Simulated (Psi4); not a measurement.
**HF/def2-SVP (core potential) run of C2HClFIn (SMILES C#[C][In]([F])[Cl])**

What is the energy change on altering one bond length of C2HClFIn at HF/def2-SVP (core potential)? 

Program for the calculation: Psi4 1.11.

1 further run of the same task is left out (set aside as unsound or not needed). Runs told in other sessions of the task aren't counted.

### Step 1. The molecule

The species is C2HClFIn (6 atoms), meant as a singlet with charge 0. As SMILES, `C#[C][In]([F])[Cl]`. The shape is that of a PBE0-D4/def2-TZVP optimisation.

Bond lengths: C1–C2 1.206 Å, C2–In3 2.048 Å, In3–F4 1.933 Å, In3–Cl5 2.293 Å, C1–H6 1.067 Å. Angles: C1–C2–In3 179.4°, C2–In3–F4 120.7°, C2–In3–Cl5 127.6°, F4–In3–Cl5 111.7°, C2–C1–H6 179.8°.

### Step 2. The energy at HF/def2-SVP (core potential)

The input, calc.py:

```python
import psi4

psi4.set_memory(2200000000)
psi4.set_num_threads(1)
psi4.core.set_output_file('psi4.out', False)

geom = psi4.geometry("""
C      1.088300     0.340300     1.700800
C      0.438900     0.120100     0.708700
In    -0.655800    -0.235700    -0.984700
F     -1.773600    -1.806600    -1.123700
Cl    -0.759200     1.049500    -2.880900
H      1.661500     0.532400     2.579900
units angstrom
symmetry c1
no_reorient
no_com
""")

psi4.set_options(dict(basis='def2-SVP', puream=True, e_convergence=1e-09, d_convergence=1e-08, scf_type='pk'))

e, wfn = psi4.energy('scf', molecule=geom, return_wfn=True)
psi4.oeprop(wfn, 'DIPOLE', 'MULLIKEN_CHARGES', 'WIBERG_LOWDIN_INDICES', title='SCF')
print('E =', round(e, 9))
```

Command:

```sh
$ python calc.py
```

psi4.out:

```text
[...]
    !!!  WARNING: ECP capability is in beta. Please check occupations closely.  !!!
[...]
  Running in c1 symmetry.
[...]
  Nuclear repulsion =  274.588230394353843
[...]
  Multiplicity = 1
[...]
  Nalpha       = 30
  Nbeta        = 30
[...]
    Number of basis functions: 91
[...]
   @RHF iter   1:  -824.06277048300558   -2.14927e+00   5.73198e-03 ADIIS/DIIS
[...]
   @RHF iter  13:  -824.19385661999149   -6.82121e-12   6.88455e-09 DIIS
[...]
    Orbital Energies [Eh]
    ---------------------
    Doubly Occupied:
       1A   -104.785943     2A    -26.215500     3A    -11.273298
       4A    -11.253912     5A    -10.548319     6A     -8.022799
       7A     -8.020432     8A     -8.020259     9A     -5.450146
      10A     -3.712538    11A     -3.706489    12A     -3.704204
      13A     -1.467760    14A     -1.126166    15A     -1.104380
      16A     -1.097250    17A     -1.095093    18A     -1.090439
      19A     -1.038977    20A     -1.028438    21A     -0.752516
      22A     -0.639275    23A     -0.587978    24A     -0.580196
      25A     -0.562437    26A     -0.499841    27A     -0.466372
      28A     -0.460724    29A     -0.431441    30A     -0.429636
[...]
  @RHF Final Energy:  -824.19385661999149
   => Energetics <=
    Nuclear Repulsion Energy =            274.5882303943538432
    One-Electron Energy =               -1759.2186597789491316
    Two-Electron Energy =                 660.4365727646038522
    Total Energy =                       -824.1938566199914931
[...]
 Multipole Moments:
 ------------------------------------------------------------------------------------
     Multipole            Electronic (a.u.)      Nuclear  (a.u.)        Total (a.u.)
 ------------------------------------------------------------------------------------
 L = 1.  Multiply by 2.5417464519 to convert [e a0] to [Debye]
 Dipole X            :         60.9938396          -60.1233374            0.8705021
 Dipole Y            :          0.6737723           -0.1375721            0.5362002
 Dipole Z            :        119.5560042         -118.5432757            1.0127284
 Magnitude           :                                                    1.4390634
[...]
  Mulliken Charges: (a.u.)
   Center  Symbol    Alpha    Beta     Spin     Total
       1     C     3.12169  3.12169  0.00000 -0.24339
       2     C     3.04234  3.04234  0.00000 -0.08468
       3    IN     9.90859  9.90859  0.00000  1.18281
       4     F     4.79729  4.79729  0.00000 -0.59458
       5    CL     8.67629  8.67629  0.00000 -0.35258
       6     H     0.45379  0.45379  0.00000  0.09242
   Total alpha = 30.00000, Total beta = 30.00000, Total charge =  0.00000
  Wiberg Bond Indices using Orthogonal Lowdin Orbitals:
[...]
```

The script printed:

```text
E = -824.19385662
```

Run time: 2.4 s. Hardware: 1 thread of Intel Xeon 6975P-C (Granite Rapids), shared host; peak memory 0.32 GiB.

### Step 3. The distorted shape, same level

The input, job.json:

```json
{
 "schema_name": "qcschema_input",
 "schema_version": 1,
 "molecule": {
  "schema_name": "qcschema_molecule",
  "schema_version": 2,
  "symbols": ["C", "C", "In", "F", "Cl", "H"],
  "geometry": [2.11520447, -0.08548176, 4.28896588, 0.88801632, -0.50159945, 2.41416859, -1.18066687, -1.17396401, -0.78589363, -3.29300273, -4.14253478, -1.04856556, -1.43468007, 1.98326757, -5.44411199, 3.19839548, 0.27753463, 5.95022411],
  "molecular_charge": 0,
  "molecular_multiplicity": 1,
  "fix_symmetry": "c1"
 },
 "driver": "energy",
 "model": {
  "method": "hf",
  "basis": "def2-SVP"
 },
 "keywords": {
  "puream": true,
  "e_convergence": 1e-09,
  "d_convergence": 1e-08,
  "scf_type": "pk",
  "scf_properties": ["MULLIKEN_CHARGES", "WIBERG_LOWDIN_INDICES", "MAYER_INDICES"]
 }
}
```

Command:

```sh
$ psi4 --qcschema job.json -n 1 --memory 2200MB
```

stdout:

```text
[...]
    !!!  WARNING: ECP capability is in beta. Please check occupations closely.  !!!
[...]
  Running in c1 symmetry.
[...]
  Nuclear repulsion =  248.938446926770354
[...]
  Multiplicity = 1
[...]
  Nalpha       = 30
  Nbeta        = 30
[...]
    Number of basis functions: 91
[...]
   @RHF iter   1:  -823.96864983913667   -2.25863e+00   5.96812e-03 DIIS/ADIIS
[...]
   @RHF iter  14:  -824.13591729458187   -6.82121e-12   7.65632e-09 DIIS
[...]
    Orbital Energies [Eh]
    ---------------------
    Doubly Occupied:
       1A   -104.737235     2A    -26.244487     3A    -11.295804
       4A    -11.276727     5A    -10.494331     6A     -7.968695
       7A     -7.966698     8A     -7.966652     9A     -5.487431
      10A     -3.749869    11A     -3.742514    12A     -3.741439
      13A     -1.493926    14A     -1.140004    15A     -1.131849
      16A     -1.131035    17A     -1.129613    18A     -1.121577
      19A     -1.049242    20A     -0.987763    21A     -0.771030
      22A     -0.656864    23A     -0.608665    24A     -0.605692
      25A     -0.582142    26A     -0.452936    27A     -0.452104
      28A     -0.411154    29A     -0.403484    30A     -0.402687
[...]
  @RHF Final Energy:  -824.13591729458187
   => Energetics <=
    Nuclear Repulsion Energy =            248.9384469267703537
    One-Electron Energy =               -1707.7414274554976146
    Two-Electron Energy =                 634.6670632341453029
    Total Energy =                       -824.1359172945818727
[...]
 Multipole Moments:
 ------------------------------------------------------------------------------------
     Multipole            Electronic (a.u.)      Nuclear  (a.u.)        Total (a.u.)
 ------------------------------------------------------------------------------------
 L = 1.  Multiply by 2.5417464519 to convert [e a0] to [Debye]
 Dipole X            :         -6.1239262            7.1175228            0.9935966
 Dipole Y            :        -15.3688050           15.2669665           -0.1018386
 Dipole Z            :          8.1401165           -6.0443209            2.0957956
 Magnitude           :                                                    2.3216297
[...]
  Mulliken Charges: (a.u.)
   Center  Symbol    Alpha    Beta     Spin     Total
       1     C     3.10822  3.10822  0.00000 -0.21643
       2     C     3.03815  3.03815  0.00000 -0.07629
       3    IN     9.88322  9.88322  0.00000  1.23356
       4     F     4.78709  4.78709  0.00000 -0.57418
       5    CL     8.73449  8.73449  0.00000 -0.46899
       6     H     0.44883  0.44883  0.00000  0.10233
   Total alpha = 30.00000, Total beta = 30.00000, Total charge =  0.00000
  Mayer Bond Indices:
[...]
```

The result, in JSON:

```text
{
 "driver": "energy",
 "model": {
  "method": "hf",
  "basis": "def2-SVP"
 },
 "success": true,
 "return_result": -824.1359172945819,
 "properties": {
  "calcinfo_nbasis": 91,
  "calcinfo_nmo": 91,
  "calcinfo_nalpha": 30,
  "calcinfo_nbeta": 30,
  "calcinfo_natom": 6,
  "nuclear_repulsion_energy": 248.93844692677035,
  "return_energy": -824.1359172945819,
  "scf_one_electron_energy": -1707.7414274554976,
  "scf_two_electron_energy": 634.6670632341453,
  "scf_dipole_moment": [0.9935965834253571, -0.10183856993541696, 2.0957955704477946],
  "scf_total_energy": -824.1359172945819,
  "scf_iterations": 14
 }
}
```

Run time: 2.4 s. Hardware: 1 thread of Intel Xeon 6975P-C (Granite Rapids), shared host; peak memory 0.32 GiB.

### Step 4. Summary of results

At HF/def2-SVP (core potential):

| quantity | value |
| --- | --- |
| first shape: total energy | -824.19386 Eh |
| first shape: dipole moment | 3.66 D |
| first shape: HOMO energy | -11.69 eV |
| first shape: LUMO energy | 0.90 eV |
| first shape: HOMO–LUMO gap | 12.60 eV |
| distorted shape: total energy | -824.13592 Eh |
| distorted shape: dipole moment | 5.90 D |
| distorted shape: HOMO energy | -10.96 eV |
| distorted shape: LUMO energy | -0.37 eV |
| distorted shape: HOMO–LUMO gap | 10.59 eV |
| energy change with the In3–Cl5 bond stretched from 2.293 to 2.981 Å | 1.577 eV |

**Reading.** With the In3–Cl5 bond stretched from 2.293 to 2.981 Å the energy rises by 1.58 eV (36 kcal/mol). The first shape isn't relaxed at this level, so the change isn't measured from a minimum. Mulliken charges (distorted shape) run from -0.57 on F4 to +1.23 on In3.
